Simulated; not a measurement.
# K2Sc4Si: from a guess to a relaxed structure, part 2 of 2

Where does this trial cell of K2Sc4Si go when cell and atoms are let free?

DFT PBE, scalar-relativistic, plane waves, PAW.

## 4. Spin check on a coarse mesh

File input.yaml:

```yaml
crystal:
  lattice:
    - [6.1554883747, 0.0, 0.0]
    - [-3.0777441874, 5.3308093052, 0.0]
    - [0.0, 0.0, 6.0303338266]
  atoms:
    - { symbol: K, position: [0.3333333333, 0.6666666667, 0.5] }
    - { symbol: K, position: [0.6666666667, 0.3333333333, 0.5] }
    - { symbol: Sc, position: [0.5, 0.0, 0.0], spin: 1.0 }
    - { symbol: Sc, position: [0.0, 0.5, 0.0], spin: 1.0 }
    - { symbol: Sc, position: [0.5, 0.5, 0.0], spin: 1.0 }
    - { symbol: Sc, position: [0.0, 0.0, 0.5], spin: 1.0 }
    - { symbol: Si, position: [0.0, 0.0, 0.0] }
basis:
  ecutwfc: 420
kpoints:
  mp_grid: { grid: [3, 3, 4] }
hamiltonian:
  xc: pbe
scf:
  occupations: { method: gaussian, width: 0.1 }
  lower_state_search: "off"
output:
  forces: true
  stress: true
  eigenvalues: true
  populations: true
magnetization:
  spin_polarized: true
```

Started as:

```console
dft run input.yaml --threads 1 --pin off --max-ram 2560MiB --backend cpu --events-out ev --progress --plain --runs-dir out
```

The program printed (excerpt; [...] marks lines left out):

```text
[...]
SCF converged after 20 iterations
Magnetization: 1.8421 μB (33.9210 up, 32.0790 down)
Absolute magnetization: 1.8806 μB (∫|ρ↑−ρ↓|, with the PAW one-centre terms)
Spin contamination: 0.0210 ħ² per cell (⟨S²⟩ above its minimum at these occupations)
Per-site moments (μB) at R_I (Å): [(0.05530960607485219, 1.4436754304092037), (0.05530960607485208, 1.4436754304092034), (0.15380628535974974, 1.2695694772830675), (0.15380628535975, 1.2695694772830675), (0.15380628535975016, 1.2695694772830675), (0.44916257615028704, 1.24375635173625), [...]
Free energy (F): -12250.947173 eV
[...]
E sigma→0 (E₀):  -12250.921748 eV
Entropy (-TS):   -0.050851 eV (-7.264 meV/atom)
Fermi energy:    7.274074 eV
[...]
--- Forces (eV/Å), atoms counted from 1 ---
  atom   1  K     -0.00000000     0.00000000     0.00000000
  atom   2  K      0.00000000    -0.00000000    -0.00000000
  atom   3  Sc     0.00000000     0.00000000     0.00000000
  atom   4  Sc    -0.00000000     0.00000000    -0.00000000
  atom   5  Sc    -0.00000000     0.00000000     0.00000000
  atom   6  Sc    -0.00000000     0.00000000     0.00000000
  atom   7  Si    -0.00000000    -0.00000000     0.00000000
[...]
--- Stress (GPa, compression-positive) ---
        0.252622      -0.000000      -0.000000
        0.000000       0.252622      -0.000000
       -0.000000      -0.000000       0.345637
  P = ⅓ Tr σ = 0.2836 GPa (2.836 kbar)
--- Band table (eV; the first three rows and the last of 18) ---
[...]
--- Löwdin populations: 7 sites ---
  site symbol       q [e]    m [muB]
     0      K      8.7652     0.0132
     1      K      8.7652     0.0132
     2     Sc     10.7280     0.2708
     3     Sc     10.7280     0.2708
     4     Sc     10.7280     0.2708
     5     Sc     10.5628     0.7921
     6     Si      5.0020     0.0053
  spilling = 0.010923 (of n_electrons = 66.000000)
```

Run time: 20 s. Hardware: 1 thread of Intel Xeon Platinum 8488C (Sapphire Rapids), shared host; peak memory 0.56 GiB.

By site:

```
atom  moment in the atom's sphere (μB)  Löwdin electrons
  K1                              0.06              8.77
  K2                              0.06              8.77
 Sc3                              0.15             10.73
 Sc4                              0.15             10.73
 Sc5                              0.15             10.73
 Sc6                              0.45             10.56
 Si7                              0.02              5.00
```

The Löwdin counts miss 0.72 of the 66 electrons, which the atomic orbitals do not span, so they are no charges.

The same cell is solved with trial moments on Sc. The largest site moment that stays is 0.45 μB and the cell's total 1.84 μB. The workflow keeps spin only above 0.25 μB on a site, so spin is kept from here on.

## 5. Full relaxation

The end of the coarse run is made exact in the group found at a tolerance of 0.06 Å and reduced to its primitive cell.

File input.yaml:

```yaml
crystal:
  lattice:
    - [6.1554883747, 0.0, 0.0]
    - [-3.0777441874, 5.3308093052, 0.0]
    - [0.0, 0.0, 6.0303338266]
  atoms:
    - { symbol: K, position: [0.3333333333, 0.6666666667, 0.5] }
    - { symbol: K, position: [0.6666666667, 0.3333333333, 0.5] }
    - { symbol: Sc, position: [0.5, 0.0, 0.0], spin: 0.17 }
    - { symbol: Sc, position: [0.0, 0.5, 0.0], spin: 0.17 }
    - { symbol: Sc, position: [0.5, 0.5, 0.0], spin: 0.17 }
    - { symbol: Sc, position: [0.0, 0.0, 0.5], spin: 0.49 }
    - { symbol: Si, position: [0.0, 0.0, 0.0] }
basis:
  ecutwfc: 420
kpoints:
  mp_grid: { grid: [6, 6, 6] }
hamiltonian:
  xc: pbe
scf:
  occupations: { method: gaussian, width: 0.1 }
output:
  forces: true
  stress: true
  eigenvalues: true
  populations: true
magnetization:
  spin_polarized: true
relax:
  adjacent_minimum: "off"
  f_tol: 0.01
  max_steps: 80
  cell: { stress_tol: 0.05 }
```

Started as:

```console
dft run input.yaml --threads 1 --pin off --max-ram 2560MiB --backend cpu --events-out ev --progress --plain --runs-dir out
```

The program printed:

```text
Warning: RAYON_NUM_THREADS=1 ignored (pool sized by the plan → 1); use --threads N
[... 10 set-up lines as earlier in the session ...]
Crystal: 7 atoms, lattice volume = 197.878 Å³
Basis set: ecut = 420 eV, 3867 PW (Γ), exchange–correlation on 90×90×90 points (8 copies of the dense FFT grid, shifted against one another)
Bands: 41, of which v1, the nominal top of the filled ones, is band 33 counted from 1 (32 counted from 0)
[... 1 set-up line as earlier in the session ...]
Space group: P6/mmm (ITA 191), of the structure as read, at distance tolerance 5.8e-5 Å
Magnetic group: BNS 191.233 (UNI 1463), of the structure as read, at distance tolerance 5.8e-5 Å
k-points: 28 of 216
[... 7 set-up lines as earlier in the session ...]
Initial density: superposition of atomic densities (chi_scale 0.1, normalization cell, long waves kept (reshape's long-wave potential 0.01 eV rms))
Starting moments: Σ|m| = 1 μB on 4 of 7 sites
[... 2 set-up lines as earlier in the session ...]
SCF iter   1: F=—  HF=-12251.274670 eV  |F-HF|=—  |Δ(HF+E_count)|=         —  Δρ=1.75e-2 (↑1.75e-2 ↓1.16e-2)  dr2=4.18e0  dr2_m=4.36e-2  M=0.746 μB ∫|m|=0.752 μB  β_m=0.30  ethr=3.10e-3  ⟨swp⟩=8.0  Hψ=10360  notcnv=0
Mixer restart at iter 1: flushing history
preconditioner: auto → Kerker (q_TF=auto, 2.272 Å⁻¹)  [metal: Δε(μ)=0.003 eV  Ē_g=2.883 eV  σ=0.100 eV  W_gap=0.02  n_scr=28 (ndim 8)  ℏωp=11.2 eV  f_vac=0.000  D(μ)=9.73/eV (n_scr^D=82)]
spin=Collinear: Kerker preconditioning applied to the charge; magnetization (m = ρ↑ − ρ↓) channel mixes plain (no charge-response kernel on spin).
SCF iter   2: F=—  HF=-12251.110510 eV  |F-HF|=—  |Δ(HF+E_count)|=   1.64e-1  Δρ=1.16e-2 (↑1.16e-2 ↓8.71e-3)  dr2=2.07e0  dr2_m=1.85e-2  M=0.753 μB ∫|m|=0.763 μB  β_m=0.61  ethr=3.10e-3  ⟨swp⟩=3.0  Hψ=3288  notcnv=0  defer=73
SCF iter   3: F=—  HF=-12250.854200 eV  |F-HF|=—  |Δ(HF+E_count)|=   2.56e-1  Δρ=3.17e-3 (↑3.05e-3 ↓3.17e-3)  dr2=1.21e-1  dr2_m=3.56e-4  M=0.739 μB ∫|m|=0.752 μB  β_m=0.81  ethr=3.10e-3  ⟨swp⟩=3.1  Hψ=3351  notcnv=0  defer=72
SCF iter   4: F=—  HF=-12250.905571 eV  |F-HF|=—  |Δ(HF+E_count)|=         —  Δρ=1.57e-3 (↑1.57e-3 ↓1.38e-3)  dr2=2.48e-2  dr2_m=4.55e-4  M=0.670 μB ∫|m|=0.684 μB  β_m=0.81  ethr=1.83e-4  ⟨swp⟩=3.1  Hψ=5301  notcnv=0  defer=50
Mixer restart at iter 4: flushing history
SCF iter   5: F=—  HF=-12250.912709 eV  |F-HF|=—  |Δ(HF+E_count)|=   7.14e-3  Δρ=7.79e-4 (↑7.79e-4 ↓6.16e-4)  dr2=5.64e-3  dr2_m=1.81e-4  M=0.661 μB ∫|m|=0.677 μB  β_m=0.78  ethr=3.75e-5  ⟨swp⟩=2.7  Hψ=4621  notcnv=0  defer=47
SCF iter   6: F=—  HF=-12250.913513 eV  |F-HF|=—  |Δ(HF+E_count)|=   8.04e-4  Δρ=4.23e-4 (↑3.92e-4 ↓4.23e-4)  dr2=1.58e-3  dr2_m=1.68e-4  M=0.662 μB ∫|m|=0.679 μB  β_m=0.89  ethr=8.55e-6  ⟨swp⟩=2.1  Hψ=4378  notcnv=0  defer=47
SCF iter   7: F=—  HF=-12250.914073 eV  |F-HF|=—  |Δ(HF+E_count)|=   5.61e-4  Δρ=4.27e-4 (↑4.27e-4 ↓3.45e-4)  dr2=3.16e-4  dr2_m=2.41e-4  M=0.683 μB ∫|m|=0.705 μB  β_m=0.95  ethr=2.39e-6  ⟨swp⟩=2.1  Hψ=3170  notcnv=0  defer=47
SCF iter   8: F=—  HF=-12250.915183 eV  |F-HF|=—  |Δ(HF+E_count)|=   1.11e-3  Δρ=4.21e-4 (↑4.21e-4 ↓4.14e-4)  dr2=4.72e-5  dr2_m=3.04e-4  M=0.733 μB ∫|m|=0.784 μB  β_m=0.97  ethr=4.79e-7  ⟨swp⟩=3.0  Hψ=4496  notcnv=0  defer=46
SCF iter   9: F=—  HF=-12250.915740 eV  |F-HF|=—  |Δ(HF+E_count)|=   5.57e-4  Δρ=5.43e-4 (↑5.43e-4 ↓3.86e-4)  dr2=1.52e-4  dr2_m=3.79e-4  M=0.767 μB ∫|m|=0.836 μB  β_m=0.34  ethr=7.15e-8  ⟨swp⟩=3.1  Hψ=4527  notcnv=0  defer=46
SCF iter  10: F=-12250.916828 eV  HF=-12250.916733 eV  |F-HF|=9.45e-5  |Δ(HF+E_count)|=   9.93e-4  Δρ=6.11e-4 (↑6.11e-4 ↓3.93e-4)  dr2=3.08e-4  dr2_m=4.37e-4  M=0.822 μB ∫|m|=0.929 μB  β_m=0.28  ethr=7.15e-8  ⟨swp⟩=3.2  Hψ=4662  notcnv=0  defer=46
SCF iter  11: F=-12250.917885 eV  HF=-12250.917743 eV  |F-HF|=1.42e-4  |Δ(HF+E_count)|=   1.01e-3  Δρ=6.06e-4 (↑6.06e-4 ↓4.11e-4)  dr2=2.69e-4  dr2_m=4.44e-4  M=0.881 μB ∫|m|=1.021 μB  β_m=0.99  ethr=7.15e-8  ⟨swp⟩=3.2  Hψ=4652  notcnv=0  defer=46
SCF iter  12: F=-12250.919607 eV  HF=-12250.919534 eV  |F-HF|=7.25e-5  |Δ(HF+E_count)|=   1.79e-3  Δρ=5.69e-4 (↑5.69e-4 ↓3.79e-4)  dr2=2.60e-4  dr2_m=3.93e-4  M=1.013 μB ∫|m|=1.196 μB  β_m=0.10  ethr=7.15e-8  ⟨swp⟩=3.6  Hψ=4884  notcnv=0  defer=46
SCF iter  13: F=-12250.920992 eV  HF=-12250.920858 eV  |F-HF|=1.34e-4  |Δ(HF+E_count)|=   1.32e-3  Δρ=3.62e-4 (↑3.62e-4 ↓3.59e-4)  dr2=5.29e-5  dr2_m=2.26e-4  M=1.172 μB ∫|m|=1.357 μB  β_m=1.00  ethr=7.15e-8  ⟨swp⟩=3.6  Hψ=4886  notcnv=0  defer=46
SCF iter  14: F=-12250.921498 eV  HF=-12250.921457 eV  |F-HF|=4.06e-5  |Δ(HF+E_count)|=   5.99e-4  Δρ=4.82e-4 (↑4.19e-4 ↓4.82e-4)  dr2=1.48e-4  dr2_m=3.46e-4  M=1.324 μB ∫|m|=1.687 μB  β_m=0.77  ethr=7.15e-8  ⟨swp⟩=4.3  Hψ=5497  notcnv=0  defer=46
SCF iter  15: F=-12250.921884 eV  HF=-12250.921871 eV  |F-HF|=1.34e-5  |Δ(HF+E_count)|=   4.14e-4  Δρ=1.06e-4 (↑1.03e-4 ↓1.06e-4)  dr2=1.60e-5  dr2_m=1.73e-5  M=1.279 μB ∫|m|=1.585 μB  β_m=0.89  ethr=7.15e-8  ⟨swp⟩=3.3  Hψ=4857  notcnv=0  defer=46
SCF iter  16: F=-12250.921700 eV  HF=-12250.921651 eV  |F-HF|=4.93e-5  |Δ(HF+E_count)|=   2.20e-4  Δρ=3.40e-4 (↑3.40e-4 ↓2.60e-4)  dr2=3.23e-5  dr2_m=1.54e-4  M=1.336 μB ∫|m|=1.687 μB  β_m=0.89  ethr=2.42e-8  ⟨swp⟩=3.8  Hψ=5037  notcnv=0  defer=42  recentre
SCF iter  17: F=-12250.921910 eV  HF=-12250.921907 eV  |F-HF|=3.86e-6  |Δ(HF+E_count)|=   2.55e-4  Δρ=4.76e-5 (↑4.76e-5 ↓3.96e-5)  dr2=2.48e-6  dr2_m=2.78e-6  M=1.277 μB ∫|m|=1.588 μB  β_m=0.94  ethr=2.42e-8  ⟨swp⟩=3.8  Hψ=4959  notcnv=0  defer=42
SCF iter  18: F=-12250.921919 eV  HF=-12250.921918 eV  |F-HF|=1.05e-6  |Δ(HF+E_count)|=   1.09e-5  Δρ=4.14e-5 (↑4.14e-5 ↓3.05e-5)  dr2=1.08e-6  dr2_m=2.16e-6  M=1.275 μB ∫|m|=1.603 μB  β_m=0.97  ethr=3.76e-9  ⟨swp⟩=3.1  Hψ=4689  notcnv=0  defer=42
SCF iter  19: F=-12250.921925 eV  HF=-12250.921925 eV  |F-HF|=5.42e-7  |Δ(HF+E_count)|=   7.16e-6  Δρ=2.32e-5 (↑2.32e-5 ↓2.15e-5)  dr2=3.23e-7  dr2_m=8.55e-7  M=1.256 μB ∫|m|=1.594 μB  β_m=0.99  ethr=1.64e-9  ⟨swp⟩=3.2  Hψ=4680  notcnv=0  defer=42
SCF iter  20: F=-12250.921930 eV  HF=-12250.921930 eV  |F-HF|=1.62e-7  |Δ(HF+E_count)|=   5.61e-6  Δρ=1.72e-5 (↑1.72e-5 ↓1.48e-5)  dr2=2.87e-7  dr2_m=4.25e-7  M=1.245 μB ∫|m|=1.601 μB  β_m=0.99  ethr=4.89e-10  ⟨swp⟩=3.3  Hψ=4759  notcnv=0  defer=42
SCF iter  21: F=-12250.921935 eV  HF=-12250.921935 eV  |F-HF|=1.13e-7  |Δ(HF+E_count)|=   4.45e-6  Δρ=1.48e-5 (↑1.35e-5 ↓1.48e-5)  dr2=1.21e-7  dr2_m=3.28e-7  M=1.230 μB ∫|m|=1.608 μB  β_m=1.00  ethr=4.34e-10  ⟨swp⟩=3.7  Hψ=4861  notcnv=0  defer=42
SCF iter  22: F=-12250.921937 eV  HF=-12250.921937 eV  |F-HF|=2.73e-7  |Δ(HF+E_count)|=   2.59e-6  Δρ=6.08e-6 (↑3.79e-6 ↓6.08e-6)  dr2=4.11e-7  dr2_m=1.80e-8  M=1.208 μB ∫|m|=1.611 μB  β_m=1.00  ethr=1.84e-10  ⟨swp⟩=4.0  Hψ=5034  notcnv=0  defer=42
SCF iter  23: F=-12250.921937 eV  HF=-12250.921937 eV  |F-HF|=3.27e-9  |Δ(HF+E_count)|=   9.63e-8  Δρ=3.82e-6 (↑2.54e-6 ↓3.82e-6)  dr2=3.33e-8  dr2_m=1.65e-8  M=1.206 μB ∫|m|=1.611 μB  β_m=1.00  ethr=1.84e-10  ⟨swp⟩=2.2  Hψ=3728  notcnv=0  defer=42
SCF iter  24: F=-12250.921938 eV  HF=-12250.921938 eV  |F-HF|=1.14e-8  |Δ(HF+E_count)|=   1.05e-7  Δρ=1.53e-6 (↑1.53e-6 ↓6.80e-7)  dr2=1.80e-8  dr2_m=1.27e-9  M=1.204 μB ∫|m|=1.610 μB  β_m=1.00  ethr=5.04e-11  ⟨swp⟩=3.1  Hψ=4630  notcnv=0  defer=42
iter 25 did not close the SCF: its close was put off until two iterations running show no level that it waits for move by more than its bar (scf_convergence_deferred on its scf_iter line)
SCF iter  25: F=-12250.921938 eV  HF=-12250.921938 eV  |F-HF|=2.84e-10  |Δ(HF+E_count)|=   5.96e-9  Δρ=4.16e-7 (↑4.16e-7 ↓2.00e-7)  dr2=6.35e-10  dr2_m=1.29e-10  M=1.203 μB ∫|m|=1.609 μB  β_m=1.00  ethr=2.73e-11  ⟨swp⟩=8.4  Hψ=7054  notcnv=0
iter 26 did not close the SCF: its close was put off until two iterations running show no level that it waits for move by more than its bar (scf_convergence_deferred on its scf_iter line)
SCF iter  26: F=-12250.921938 eV  HF=-12250.921938 eV  |F-HF|=5.93e-10  |Δ(HF+E_count)|=  8.95e-10  Δρ=1.92e-7 (↑1.92e-7 ↓1.10e-7)  dr2=6.47e-10  dr2_m=6.94e-12  M=1.203 μB ∫|m|=1.609 μB  β_m=1.00  ethr=1.00e-12  ⟨swp⟩=1.0  Hψ=6880  notcnv=0
SCF iter  27: F=-12250.921938 eV  HF=-12250.921938 eV  |F-HF|=4.37e-11  |Δ(HF+E_count)|=  1.82e-11  Δρ=6.23e-8 (↑6.23e-8 ↓2.87e-8)  dr2=5.24e-11  dr2_m=9.68e-13  M=1.203 μB ∫|m|=1.609 μB  ethr=1.00e-12  ⟨swp⟩=1.0  Hψ=4922  notcnv=0
at 3 of the mixer's solves, the last at iteration 13, it left a direction of its history that read negative out of its fit and stepped the other way along it
SCF 1 converged in 27 iterations: F = -12250.921938 eV  dr2 = 5.24e-11
relax step   1: F+E_penalty+E_count = -12250.92193753 eV  Δ(F+E_penalty+E_count) = +0.000e0 eV  max|allowed force component| = 5.287e-18 eV/Å  Δτ_max = 0.0000 Å  P = +0.241 GPa  Ω = 197.878 Å³  (27 SCF iters, dr2 threshold 1.00e-7 eV, accepted)
[... 22 lines left out ...]
relax step   2: F+E_penalty+E_count = -12250.92306001 eV  Δ(F+E_penalty+E_count) = -1.122e-3 eV  max|allowed force component| = 6.774e-18 eV/Å  Δτ_max = 0.0000 Å  P = +0.068 GPa  Ω = 199.177 Å³  energy of the carried Pulay correction = -1.331e-4 eV  (13 SCF iters, dr2 threshold 1.62e-7 eV, accepted)
[... 19 lines left out ...]
relax step   3: F+E_penalty+E_count = -12250.92311998 eV  Δ(F+E_penalty+E_count) = -5.997e-5 eV  max|allowed force component| = 6.608e-18 eV/Å  Δτ_max = 0.0000 Å  P = +0.001 GPa  Ω = 199.697 Å³  energy of the carried Pulay correction = -1.862e-4 eV  (13 SCF iters, dr2 threshold 1.26e-8 eV, accepted)
[... 12 lines left out ...]
relax step   4: F+E_penalty+E_count = -12250.92329898 eV  Δ(F+E_penalty+E_count) = -1.790e-4 eV  max|allowed force component| = 6.774e-18 eV/Å  Δτ_max = 0.0000 Å  P = +0.001 GPa  Ω = 199.697 Å³  stress off target by 2.57e-3 GPa  SCF on the basis re-selected at this cell (its energy is not comparable with the rows above)  (6 SCF iters)
basis re-selected at this cell: Δ(F+E_penalty+E_count) = -1.790e-4 eV, ΔP = -0.000 GPa vs the last step (what re-selecting the basis moved, of the pressure what is left beyond the Pulay correction that the steps carried, after the strain that the cell walked since its last selection, with what the two solves' SCF thresholds leave and, on support functions, any second-order correction that the steps lacked; it is no measure of the basis error at this ecutwfc). This SCF's stress stands 2.57e-3 GPa from its target on what of the cell is left free (relax.cell.stress_tol is 5.00e-2 GPa) and its largest allowed force component is 6.77e-18 eV/Å (relax.f_tol is 1.00e-2 eV/Å): within both
SCF converged after 6 iterations
Magnetization: 1.4510 μB (33.7255 up, 32.2745 down)
Absolute magnetization: 1.6763 μB (∫|ρ↑−ρ↓|, with the PAW one-centre terms)
Spin contamination: 0.1572 ħ² per cell (⟨S²⟩ above its minimum at these occupations)
Per-site moments (μB) at R_I (Å): [(0.05341714301904193, 1.4477421162890025), (0.05341714301904175, 1.4477421162890025), (0.024047900613852233, 1.273693570248688), (0.02404790061385223, 1.2736935702486878), (0.02404790061385236, 1.2736935702486878), (0.5663620697415841, 1.247073426725953), (0.01657195582030284, 1.247073426725953)]
Free energy (F): -12250.923299 eV
Harris-Foulkes:  -12250.923299 eV  (|F-HF|=1.82e-12)
Internal energy: -12250.864386 eV  (E = F + TS)
E sigma→0 (E₀):  -12250.893843 eV
Entropy (-TS):   -0.058913 eV (-8.416 meV/atom)
Fermi energy:    7.167969 eV
--- Per-component energies (eV) ---
  E_band       = -947.858363
  E_kinetic    = 1585.609528
  E_local      = -5019.013844  (includes V_loc(G=0)·N_el)
  E_nonlocal   = 388.847002
  E_hartree    = 1755.261134
  E_xc         = -738.165702
  E_vxc        = -887.019502  (∫ρ·V_xc dr)
  E_paw        = -5899.743823  (= ΣΔE_a)
  E_vpaw       = -526.803735  (= ΣTr[D̂ρ^β])
  E_aug_tail   = 0.000040  (compensation charges beyond the density's cutoff)
  E_ewald      = -4323.658722
  E_smearing   = -0.058913  (= −TS)
  E_closure    = 0.000000  (closes the sum)
  Σ components = -12250.923299   (vs F -12250.923299, Δ=0.00e0)
--- Forces (eV/Å), atoms counted from 1 ---
  atom   1  K      0.00000000    -0.00000000     0.00000000
  atom   2  K     -0.00000000     0.00000000     0.00000000
  atom   3  Sc    -0.00000000    -0.00000000     0.00000000
  atom   4  Sc     0.00000000     0.00000000     0.00000000
  atom   5  Sc    -0.00000000     0.00000000     0.00000000
  atom   6  Sc     0.00000000     0.00000000     0.00000000
  atom   7  Si    -0.00000000    -0.00000000     0.00000000
  max |Σ_I F_I| component: 2.31e-18 eV/Å
--- Stress (GPa, compression-positive) ---
        0.000850      -0.000000       0.000000
       -0.000000       0.000850       0.000000
        0.000000       0.000000       0.002571
  P = ⅓ Tr σ = 0.0014 GPa (0.014 kbar)
--- Band table (eV; the first three rows and the last of 56) ---
  k-point 0 ↑: bands = ["-43.4643", "-42.7033", "-42.6468", "-42.6468", "-23.9045", "-23.8386", "-22.1730", "-22.1730", "-21.9090", "-21.4739", "-21.4585", "-21.4161", "-21.4161", "-21.3755", "-21.3755", "-21.1641", "-21.0173", "-21.0173", "-7.6431", "-7.6431", "-7.4464", "-7.3551", "-7.3270", "-7.3270", "-0.2934", "4.2124", "5.6210", "5.6469", "5.7354", "5.7354", "6.5329", "6.5329", "6.7185", "6.7185", "7.0062", "7.5659", "7.5659", "8.0358", "8.1314", "8.7224", "8.7224"]
[... 3 lines left out ...]
--- Relaxed structure (3 steps of the walk, 3 accepted, 1 SCFs on fresh bases) ---
  F+E_penalty+E_count = -12250.92329898 eV   max|allowed force component| = 6.774e-18 eV/Å   (the final SCF, on the basis selected at the relaxed cell)
  cell:  # Å, volume = 199.6966 Å³
    - [6.175483976963335, 2.8961355965364827e-11, 2.034404598050113e-34]
    - [-3.0877419885067487, 5.348126004699522, 4.5100275386699905e-35]
    - [2.6573876011694177e-34, 1.993040700877063e-34, 6.046416614428862]
  atoms:
    - { symbol: K, position: [0.3333333333333333, 0.6666666666666669, 0.5] }
    - { symbol: K, position: [0.6666666666666669, 0.33333333333333337, 0.5] }
    - { symbol: Sc, position: [0.5, 4.0389678347315804e-28, 6.462401194761774e-37] }
    - { symbol: Sc, position: [-7.796457559675377e-70, 0.5000000000000001, 8.913880878094998e-36] }
    - { symbol: Sc, position: [0.5, 0.5, -2.0905802888311526e-36] }
    - { symbol: Sc, position: [-1.776165233988357e-35, 2.1558693493809345e-35, 0.5] }
    - { symbol: Si, position: [1.7228443287860472e-35, -1.021484230468732e-36, -2.3868742361692674e-36] }
--- Löwdin populations: 7 sites ---
  site symbol       q [e]    m [muB]
     0      K      8.7751     0.0309
     1      K      8.7751     0.0309
     2     Sc     10.7209     0.0692
     3     Sc     10.7209     0.0692
     4     Sc     10.7209     0.0692
     5     Sc     10.5640     1.0107
     6     Si      5.0123     0.0006
  spilling = 0.010769 (of n_electrons = 66.000000)
```

Run time: 2.7 min. Hardware: 1 thread of Intel Xeon Platinum 8488C (Sapphire Rapids), shared host; peak memory 0.76 GiB.

Step by step:

| step | energy from step 1 (eV/cell) | largest force component (eV/Å) | pressure (GPa) | volume (Å³) |
| --- | --- | --- | --- | --- |
| 1 | 0.0000 | 0.0000 | 0.24 | 197.88 |
| 2 | -0.0011 | 0.0000 | 0.07 | 199.18 |
| 3 | -0.0012 | 0.0000 | 0.00 | 199.70 |
| 4 | -0.0014 | 0.0000 | 0.00 | 199.70 |

Step 1 is the start. Step 4 repeats the geometry before it on a plane-wave basis chosen anew for that cell, so its energy need not be comparable with the rows above.

|  | before | after | change |
| --- | --- | --- | --- |
| a (Å) | 6.155 | 6.175 | +0.3 % |
| b (Å) | 6.155 | 6.175 | +0.3 % |
| c (Å) | 6.030 | 6.046 | +0.3 % |
| volume (Å³/atom) | 28.27 | 28.53 | +0.9 % |
| shortest distance (Å) | 3.015 | 3.023 | +0.3 % |
| space group (0.01 Å) | P6/mmm | P6/mmm | same |

The run keeps the 24 symmetry operations of the start, so it could not have lowered the symmetry.

Per atom:

```
atom  moment in the atom's sphere (μB)  Löwdin electrons
  K1                              0.05              8.78
  K2                              0.05              8.78
 Sc3                              0.02             10.72
 Sc4                              0.02             10.72
 Sc5                              0.02             10.72
 Sc6                              0.57             10.56
 Si7                              0.02              5.01
```

The Löwdin counts miss 0.71 of the 66 electrons, which the atomic orbitals do not span, so they are no charges.

## 6. What came out

What follows sums up all 2 parts. Changes of volume or cell count from the first structure of part 1.

```
                              quantity                                                                       value
symmetry at the end (tolerance 0.05 Å)                                                space group P6/mmm (No. 191)
                     conventional cell  a = 6.175 Å, b = 6.175 Å, c = 6.046 Å, α = 90.00°, β = 90.00°, γ = 120.00°
                                volume                                                               28.53 Å³/atom
              energy over the elements                                                               +0.53 eV/atom
                       gap on the mesh                                                                none (metal)
                          total moment                                                                1.45 μB/cell
```

**Reading.** The space group P6/mmm (No. 191) is kept, and the volume per atom grows by 13.7 % from the first guess. With a positive formation energy it can't be a ground state. No finished test with a distortion of lower symmetry is shown, so the end may be a saddle point. Other magnetic orders were not searched.
